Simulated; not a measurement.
# BeGe2: a trial structure relaxed, part 2 of 2

Aim: relax a trial structure of BeGe2 and see where it ends.

DFT PBE, scalar-relativistic, plane waves, PAW.

## 4. Relaxation on the finer mesh

The end of the coarse run is made exact in the group found at a tolerance of 0.06 Å and reduced to its primitive cell.

input.yaml reads:

```yaml
crystal:
  lattice:
    - [3.3740260358, 0.0, 0.0]
    - [-1.6870130179, 2.92199226, 0.0]
    - [0.0, 0.0, 5.3595902542]
  atoms:
    - { symbol: Be, position: [0.0, 0.0, 0.0] }
    - { symbol: Ge, position: [0.3333333333, 0.6666666667, 0.7408720184] }
    - { symbol: Ge, position: [0.3333333333, 0.6666666667, 0.2591279816] }
basis:
  ecutwfc: 420
kpoints:
  mp_grid: { grid: [18, 18, 10] }
hamiltonian:
  xc: pbe
scf:
  occupations: { method: gaussian, width: 0.1 }
output:
  forces: true
  stress: true
  eigenvalues: true
relax:
  adjacent_minimum: "off"
  f_tol: 0.01
  max_steps: 80
  cell: { stress_tol: 0.05 }
```

The run is started by

```bash
$ dft run input.yaml --threads 1 --pin off --max-ram 2560MiB --backend cpu --events-out ev --progress --plain --runs-dir out
```

Standard output, cut to the lines that bear on the results:

```text
Warning: RAYON_NUM_THREADS=1 ignored (pool sized by the plan → 1); use --threads N
[...]
Pseudopotentials: kind: paw
Pseudopotential: Be, paw, valence charge 2, recommended cutoff 420 eV (normal), Be.paw
Pseudopotential: Ge, paw, valence charge 14, recommended cutoff 420 eV (normal), Ge.paw
Functional definition: PBE
[...]
Crystal: 3 atoms, lattice volume = 52.840 Å³
[...]
  cell:  # Å, volume = 52.5903 Å³
    - [3.3668960439300184, 0.0, 0.0]
    - [-1.6834480219650092, 2.915817505944724, 0.0]
    - [0.0, 0.0, 5.356925814100664]
  atoms:
    - { symbol: Be, position: [3.0814879110195774e-33, -2.8783559898885975e-17, 8.428832872966035e-22] }
    - { symbol: Ge, position: [0.3333333333333333, 0.6666666666666666, 0.7408516167104295] }
    - { symbol: Ge, position: [0.3333333333333333, 0.6666666666666666, 0.2591483832895705] }
```

It took 48 s on 1 thread of Intel Xeon Platinum 8488C (Sapphire Rapids), shared host; peak memory 0.59 GiB.

The steps of the relaxation:

| step | E - E(step 1) (eV/cell) | largest force component (eV/Å) | pressure (GPa) | volume (Å³) |
| --- | --- | --- | --- | --- |
| 1 | 0.0000 | 0.0173 | -0.28 | 52.84 |
| 2 | -0.0003 | 0.0010 | 0.00 | 52.59 |
| 3 | -0.0002 | 0.0009 | 0.00 | 52.59 |

Step 1 is the start. Step 3 repeats the geometry before it on a plane-wave basis chosen anew for that cell, so its energy need not be comparable with the rows above.

|  | before | after | change |
| --- | --- | --- | --- |
| a (Å) | 3.374 | 3.367 | -0.2 % |
| b (Å) | 3.374 | 3.367 | -0.2 % |
| c (Å) | 5.360 | 5.357 | 0.0 % |
| volume (Å³/atom) | 17.61 | 17.53 | -0.5 % |
| shortest distance (Å) | 2.392 | 2.389 | -0.2 % |
| space group (0.01 Å) | P-6m2 | P-6m2 | same |

The run keeps the 12 symmetry operations of the start, so it could not have lowered the symmetry.

## 5. Changing settings: chi_scale 0.3, accuracy medium

input.yaml reads:

```yaml
crystal:
  lattice:
    - [3.3668960439, 0.0, 0.0]
    - [-1.683448022, 2.9158175059, 0.0]
    - [0.0, 0.0, 5.3569258141]
  atoms:
    - { symbol: Be, position: [0.0, 0.0, 0.0] }
    - { symbol: Ge, position: [0.3333333333, 0.6666666667, 0.7408516167] }
    - { symbol: Ge, position: [0.3333333333, 0.6666666667, 0.2591483833] }
basis:
  ecutwfc: 420
kpoints:
  mp_grid: { grid: [18, 18, 10] }
hamiltonian:
  xc: pbe
scf:
  occupations: { method: gaussian, width: 0.1 }
  initial_density: { chi_scale: 0.3 }
output:
  forces: true
  eigenvalues: true
  stress: true
accuracy: medium
```

The run is started by

```bash
$ dft run input.yaml --threads 1 --pin off --max-ram 2560MiB --backend cpu --events-out ev --progress --plain --runs-dir out
```

Standard output, cut to the lines that bear on the results:

```text
Warning: RAYON_NUM_THREADS=1 ignored (pool sized by the plan → 1); use --threads N
[...]
Pseudopotentials: kind: paw
Pseudopotential: Be, paw, valence charge 2, recommended cutoff 420 eV (normal), Be.paw
Pseudopotential: Ge, paw, valence charge 14, recommended cutoff 420 eV (normal), Ge.paw
Functional definition: PBE
[...]
Crystal: 3 atoms, lattice volume = 52.590 Å³
[...]
--- Stress (GPa, compression-positive) ---
        0.006820       0.000000       0.000000
        0.000000       0.006820       0.000000
        0.000000       0.000000      -0.028677
  P = ⅓ Tr σ = -0.0050 GPa (-0.050 kbar)
--- Band table (eV; the first three rows and the last of 222) ---
  k-point 0: bands = ["-16.1552", "-16.0583", "-16.0583", "-16.0290", "-16.0290", "-16.0199", "-16.0199", "-15.9669", "-15.9669", "-15.9158", "-3.5808", "0.4985", "2.9418", "10.7921", "10.7921", "14.5711", "14.5711", "14.6489", "14.9271"]
[...]
```

Wall time 17 s (1 thread of Intel Xeon Platinum 8488C (Sapphire Rapids), shared host); peak memory 0.53 GiB.

| run | ending | energy change | pressure (GPa) | gap (eV) | force (eV/Å) | cycles | time |
| --- | --- | --- | --- | --- | --- | --- | --- |
| step 4 | converged | 0 | 0.0 | 0.00 | 0.00 | - | 48 s |
| variant | converged | 0.0 meV/atom | 0.0 | 0.00 | 0.00 | 9 | 17 s |

Same state: the changed start leaves the energy within 0.5 meV/atom.

## 6. Summary of results

This closing draws on all 2 parts. Changes of volume or cell count from the first structure of part 1.

```
                              quantity                                                                       value
symmetry at the end (tolerance 0.05 Å)                                                 space group P-6m2 (No. 187)
                     conventional cell  a = 3.367 Å, b = 3.367 Å, c = 5.357 Å, α = 90.00°, β = 90.00°, γ = 120.00°
                                volume                                                               17.53 Å³/atom
              energy over the elements                                                               +0.43 eV/atom
                       gap on the mesh                                                                none (metal)
```

**Reading.** The space group P-6m2 (No. 187) is kept, and the volume per atom grows by 11.2 % from the first guess. With a positive formation energy it can't be a ground state. No finished test with a distortion of lower symmetry is shown, so the end may be a saddle point.
